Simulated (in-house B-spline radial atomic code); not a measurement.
# Rn³⁺: a test of the damping (share of the old matrix)

How far can the damping (share of the old matrix) be changed before the Rn³⁺ run goes wrong?

Method: non-relativistic HSE06, spin-polarised, spherical fractional occupations, point nucleus, basis-set limit. Code: in-house B-spline radial atomic code version 1.

### 1 What is computed

- element: radon (Z = 86)
- charge: +3
- electrons: 83
- configuration: [Xe] 4f14 5d10 6s2 6p3
- Hamiltonian: non-relativistic
- nucleus: point

Outer shells as boxes (Hund's rule):

[Xe] 4f14 5d10 6s2 6p3
```
[Xe] core
4f [↑↓][↑↓][↑↓][↑↓][↑↓][↑↓][↑↓]
5d [↑↓][↑↓][↑↓][↑↓][↑↓]
6s [↑↓]
6p [↑ ][↑ ][↑ ]
```

Where spins are not typed, each open shell is filled with up spins first.

A run counts as converged when the orbital gradient is under the tolerance times 86 hartree (or under the basis's noise floor) and the energy moved by less than 1e-8 hartree times the root of its size. Energy differences under 7e-05 hartree are noise.

Settings, as recorded:

```ini
Z = 86
electrons = 83.0
configuration = [Xe] 4f14 5d10 6s2 6p3
hamiltonian = nr
method = hse06
spin_polarised = True
knot_spacing = 0.22
spline_order = 8
gauss_points = 12
box_radius = 16.22
max_iterations = 70
damping = 0.5
damped_steps = 3
diis_vectors = 10
tolerance = 1e-08
start = Thomas-Fermi
```

The reference is known from an earlier run: -21868.296009 hartree in all. Up to eight levels, counted from the top:

| orbital | occupation | energy (eV) | <r> (bohr) |
| --- | --- | --- | --- |
| 5s down | 1 | -197.42 | 0.8597 |
| 5p up | 3 | -156.04 | 0.9087 |
| 5p down | 3 | -155.61 | 0.9085 |
| 5d up | 5 | -85.138 | 1.059 |
| 5d down | 5 | -84.657 | 1.052 |
| 6s up | 1 | -47.223 | 1.984 |
| 6s down | 1 | -43.694 | 1.975 |
| 6p up | 3 | -36.013 | 2.217 |

### 2 Damping (share of the old matrix) 0

The settings differ from step 1 so:

```diff
@@ -11,3 +11,3 @@
 max_iterations = 70
-damping = 0.5
+damping = 0
 damped_steps = 3
```

On the command line:

```console
> python run_scf.py task.json out
```

The settings of every run stand in task.json; they run in order.

The program writes no log. Results of the run, from its result record (rounded, main fields):

```text
{
  "status": "converged",
  "scf [iteration, energy, orbital gradient]": [
    [1, -21863.6975265, 1.15],
    [2, -21865.8761058, 0.339],
    [3, -21866.1767468, 0.34],
    [4, -21866.6156831, 0.319],
    [5, -21866.8134102, 0.301],
    [6, -21868.2957324, 0.0041],
    [7, -21868.2960029, 0.000442],
    [8, -21868.2960088, 9.4e-05],
    [9, -21868.296009, 7.65e-06],
    [10, -21868.296009, 4.6e-07]
  ],
  "energy [hartree]": {"total": -21868.296009, "kinetic": 21863.5904913, "nuclear": -51879.6181315, "coulomb": 8537.93993945, "exact_exchange": -95.3611008629, "xc": -294.847207464},
  "orbitals [hartree, bohr; first row names the columns]": [
    ["name", "occ", "eps", "<r>"],
    ["1s up", 1.0, -3213.8032, 0.017592],
    ["1s down", 1.0, -3213.7997, 0.017592],
    ["2s up", 1.0, -550.48104, 0.073822],
    ["2s down", 1.0, -550.47956, 0.073822],
    ["2p up", 3.0, -530.99597, 0.062325],
    ["2p down", 3.0, -530.99303, 0.062326],
    ["3s up", 1.0, -135.8029, 0.18483],
    ["3s down", 1.0, -135.80057, 0.18482],
    ["3p up", 3.0, -126.43036, 0.17567],
    ["3p down", 3.0, -126.42702, 0.17567],
    ["3d up", 5.0, -109.0017, 0.15277],
    ["3d down", 5.0, -108.99945, 0.15277],
    ["4s up", 1.0, -33.071836, 0.39962],
    ["4s down", 1.0, -33.067095, 0.39961],
    ["4p up", 3.0, -28.854637, 0.40088],
    ["4p down", 3.0, -28.848933, 0.40088],
    ["4d up", 5.0, -21.051145, 0.40132],
    ["4d down", 5.0, -21.046864, 0.40129],
    ["5s up", 1.0, -7.2695148, 0.85962],
    ["5s down", 1.0, -7.255031, 0.85965],
    ["5p up", 3.0, -5.7342629, 0.90872],
    ["5p down", 3.0, -5.7185949, 0.90855],
    ["4f up", 7.0, -10.356574, 0.399],
    ["4f down", 7.0, -10.352651, 0.39894],
    ["5d up", 5.0, -3.1287583, 1.0588],
    ["5d down", 5.0, -3.1110779, 1.0525],
    ["6s up", 1.0, -1.7354022, 1.984],
    ["6s down", 1.0, -1.6057421, 1.9748],
    ["6p up", 3.0, -1.3234576, 2.2173]
  ],
  "sum_r [bohr^k]": {"-1": 603.2514, "1": 44.64914, "2": 51.56037},
  "energy_minus_base [hartree]": 1.45519152e-10
}
```

Wall time 0.43 s (1 thread, shared host).

energy_minus_base is the energy less that of the reference run.

### 3 Damping (share of the old matrix) 0.2

The settings differ from step 2 so:

```diff
@@ -11,3 +11,3 @@
 max_iterations = 70
-damping = 0
+damping = 0.2
 damped_steps = 3
```

From the record:

```text
{
  "status": "converged",
  "scf [iteration, energy, orbital gradient]": [
    [1, -21863.6975265, 1.15],
    [2, -21865.8761058, 0.339],
    [3, -21867.641564, 0.2],
    [4, -21868.1095098, 0.109],
    [5, -21868.1374198, 0.1],
    [6, -21868.2960049, 0.000489],
    [7, -21868.2960089, 5.64e-05],
    [8, -21868.296009, 1.15e-05],
    [9, -21868.296009, 1.36e-06],
    [10, -21868.296009, 4.82e-08]
  ],
  "energy [hartree]": {"total": -21868.296009, "kinetic": 21863.590527, "nuclear": -51879.6181727, "coulomb": 8537.93994549, "exact_exchange": -95.3611009904, "xc": -294.847207828},
  "orbitals [hartree, bohr; first row names the columns]": [
    ["name", "occ", "eps", "<r>"],
    ["1s up", 1.0, -3213.8032, 0.017592],
    ["1s down", 1.0, -3213.7997, 0.017592],
    ["2s up", 1.0, -550.48104, 0.073822],
    ["2s down", 1.0, -550.47956, 0.073822],
    ["2p up", 3.0, -530.99597, 0.062325],
    ["2p down", 3.0, -530.99303, 0.062326],
    ["3s up", 1.0, -135.8029, 0.18483],
    ["3s down", 1.0, -135.80057, 0.18482],
    ["3p up", 3.0, -126.43036, 0.17567],
    ["3p down", 3.0, -126.42702, 0.17567],
    ["3d up", 5.0, -109.0017, 0.15277],
    ["3d down", 5.0, -108.99945, 0.15277],
    ["4s up", 1.0, -33.071836, 0.39962],
    ["4s down", 1.0, -33.067095, 0.39961],
    ["4p up", 3.0, -28.854637, 0.40088],
    ["4p down", 3.0, -28.848934, 0.40088],
    ["4d up", 5.0, -21.051145, 0.40132],
    ["4d down", 5.0, -21.046864, 0.40129],
    ["5s up", 1.0, -7.269515, 0.85962],
    ["5s down", 1.0, -7.2550312, 0.85965],
    ["5p up", 3.0, -5.7342631, 0.90872],
    ["5p down", 3.0, -5.7185951, 0.90855],
    ["4f up", 7.0, -10.356574, 0.399],
    ["4f down", 7.0, -10.352651, 0.39894],
    ["5d up", 5.0, -3.1287585, 1.0588],
    ["5d down", 5.0, -3.1110781, 1.0525],
    ["6s up", 1.0, -1.7354023, 1.984],
    ["6s down", 1.0, -1.6057423, 1.9748],
    ["6p up", 3.0, -1.3234577, 2.2173]
  ],
  "sum_r [bohr^k]": {"-1": 603.2514, "1": 44.64914, "2": 51.56037},
  "energy_minus_base [hartree]": 1.45519152e-10
}
```

Run time: 0.44 s. Hardware: 1 thread, shared host.

### 4 Damping (share of the old matrix) 0.8

The settings differ from step 3 so:

```diff
@@ -11,3 +11,3 @@
 max_iterations = 70
-damping = 0.2
+damping = 0.8
 damped_steps = 3
```

From the record:

```text
{
  "status": "converged",
  "scf [iteration, energy, orbital gradient]": [
    [1, -21863.6975265, 1.15],
    [2, -21865.8761058, 0.339],
    [3, -21867.299287, 0.207],
    [4, -21867.8899375, 0.125],
    [5, -21867.968949, 0.13],
    [6, -21868.2955614, 0.00735],
    [7, -21868.295978, 0.00115],
    [8, -21868.2960087, 0.000115],
    [9, -21868.296009, 8.24e-06],
    [10, -21868.296009, 3.77e-07]
  ],
  "energy [hartree]": {"total": -21868.296009, "kinetic": 21863.5904337, "nuclear": -51879.6179414, "coulomb": 8537.9398041, "exact_exchange": -95.3611001504, "xc": -294.847205257},
  "orbitals [hartree, bohr; first row names the columns]": [
    ["name", "occ", "eps", "<r>"],
    ["1s up", 1.0, -3213.8032, 0.017592],
    ["1s down", 1.0, -3213.7997, 0.017592],
    ["2s up", 1.0, -550.48104, 0.073822],
    ["2s down", 1.0, -550.47956, 0.073822],
    ["2p up", 3.0, -530.99597, 0.062325],
    ["2p down", 3.0, -530.99303, 0.062326],
    ["3s up", 1.0, -135.80291, 0.18483],
    ["3s down", 1.0, -135.80057, 0.18482],
    ["3p up", 3.0, -126.43036, 0.17567],
    ["3p down", 3.0, -126.42703, 0.17567],
    ["3d up", 5.0, -109.0017, 0.15277],
    ["3d down", 5.0, -108.99945, 0.15277],
    ["4s up", 1.0, -33.071837, 0.39962],
    ["4s down", 1.0, -33.067097, 0.39961],
    ["4p up", 3.0, -28.854639, 0.40088],
    ["4p down", 3.0, -28.848935, 0.40088],
    ["4d up", 5.0, -21.051147, 0.40132],
    ["4d down", 5.0, -21.046865, 0.40129],
    ["5s up", 1.0, -7.269516, 0.85962],
    ["5s down", 1.0, -7.2550322, 0.85965],
    ["5p up", 3.0, -5.7342641, 0.90872],
    ["5p down", 3.0, -5.7185961, 0.90855],
    ["4f up", 7.0, -10.356576, 0.399],
    ["4f down", 7.0, -10.352653, 0.39894],
    ["5d up", 5.0, -3.1287593, 1.0588],
    ["5d down", 5.0, -3.1110789, 1.0525],
    ["6s up", 1.0, -1.7354026, 1.984],
    ["6s down", 1.0, -1.6057425, 1.9748],
    ["6p up", 3.0, -1.3234579, 2.2173]
  ],
  "sum_r [bohr^k]": {"-1": 603.2514, "1": 44.64915, "2": 51.56038},
  "energy_minus_base [hartree]": 1.38243195e-10
}
```

Wall time 0.43 s (1 thread, shared host).

### 5 Damping (share of the old matrix) 0.95

The settings differ from step 4 so:

```diff
@@ -11,3 +11,3 @@
 max_iterations = 70
-damping = 0.8
+damping = 0.95
 damped_steps = 3
```

From the record:

```text
{
  "status": "converged",
  "scf [iteration, energy, orbital gradient]": [
    [1, -21863.6975265, 1.15],
    [2, -21865.8761058, 0.339],
    [3, -21866.2865706, 0.306],
    [4, -21866.6285634, 0.276],
    [5, -21866.8630629, 0.279],
    [6, -21868.2945046, 0.0129],
    [7, -21868.2959715, 0.00131],
    [8, -21868.296005, 0.000415],
    [9, -21868.296009, 2.1e-05],
    [10, -21868.296009, 6.46e-07]
  ],
  "energy [hartree]": {"total": -21868.296009, "kinetic": 21863.5903734, "nuclear": -51879.6178718, "coulomb": 8537.93979407, "exact_exchange": -95.3610999417, "xc": -294.84720468},
  "orbitals [hartree, bohr; first row names the columns]": [
    ["name", "occ", "eps", "<r>"],
    ["1s up", 1.0, -3213.8032, 0.017592],
    ["1s down", 1.0, -3213.7997, 0.017592],
    ["2s up", 1.0, -550.48104, 0.073822],
    ["2s down", 1.0, -550.47956, 0.073822],
    ["2p up", 3.0, -530.99597, 0.062325],
    ["2p down", 3.0, -530.99303, 0.062326],
    ["3s up", 1.0, -135.80291, 0.18483],
    ["3s down", 1.0, -135.80057, 0.18482],
    ["3p up", 3.0, -126.43036, 0.17567],
    ["3p down", 3.0, -126.42703, 0.17567],
    ["3d up", 5.0, -109.0017, 0.15277],
    ["3d down", 5.0, -108.99945, 0.15277],
    ["4s up", 1.0, -33.071837, 0.39962],
    ["4s down", 1.0, -33.067097, 0.39961],
    ["4p up", 3.0, -28.854639, 0.40088],
    ["4p down", 3.0, -28.848935, 0.40088],
    ["4d up", 5.0, -21.051147, 0.40132],
    ["4d down", 5.0, -21.046865, 0.40129],
    ["5s up", 1.0, -7.2695157, 0.85962],
    ["5s down", 1.0, -7.2550319, 0.85965],
    ["5p up", 3.0, -5.7342637, 0.90872],
    ["5p down", 3.0, -5.7185957, 0.90855],
    ["4f up", 7.0, -10.356576, 0.399],
    ["4f down", 7.0, -10.352653, 0.39894],
    ["5d up", 5.0, -3.128759, 1.0588],
    ["5d down", 5.0, -3.1110785, 1.0525],
    ["6s up", 1.0, -1.7354024, 1.984],
    ["6s down", 1.0, -1.6057423, 1.9748],
    ["6p up", 3.0, -1.3234577, 2.2173]
  ],
  "sum_r [bohr^k]": {"-1": 603.2514, "1": 44.64915, "2": 51.56037},
  "energy_minus_base [hartree]": 1.5279511e-10
}
```

It took 0.44 s on 1 thread, shared host.

### 6 What each setting did

| run | outcome | iterations | energy less the reference (hartree) |
| --- | --- | --- | --- |
| reference | converged | 10 | 0 |
| damping (share of the old matrix) 0 | converged | 10 | below noise |
| damping (share of the old matrix) 0.2 | converged | 10 | below noise |
| damping (share of the old matrix) 0.8 | converged | 10 | below noise |
| damping (share of the old matrix) 0.95 | converged | 10 | below noise |

Of 4 changed inputs, 4 gave the reference energy within 7e-05 hartree. No value tried here spoils the result.
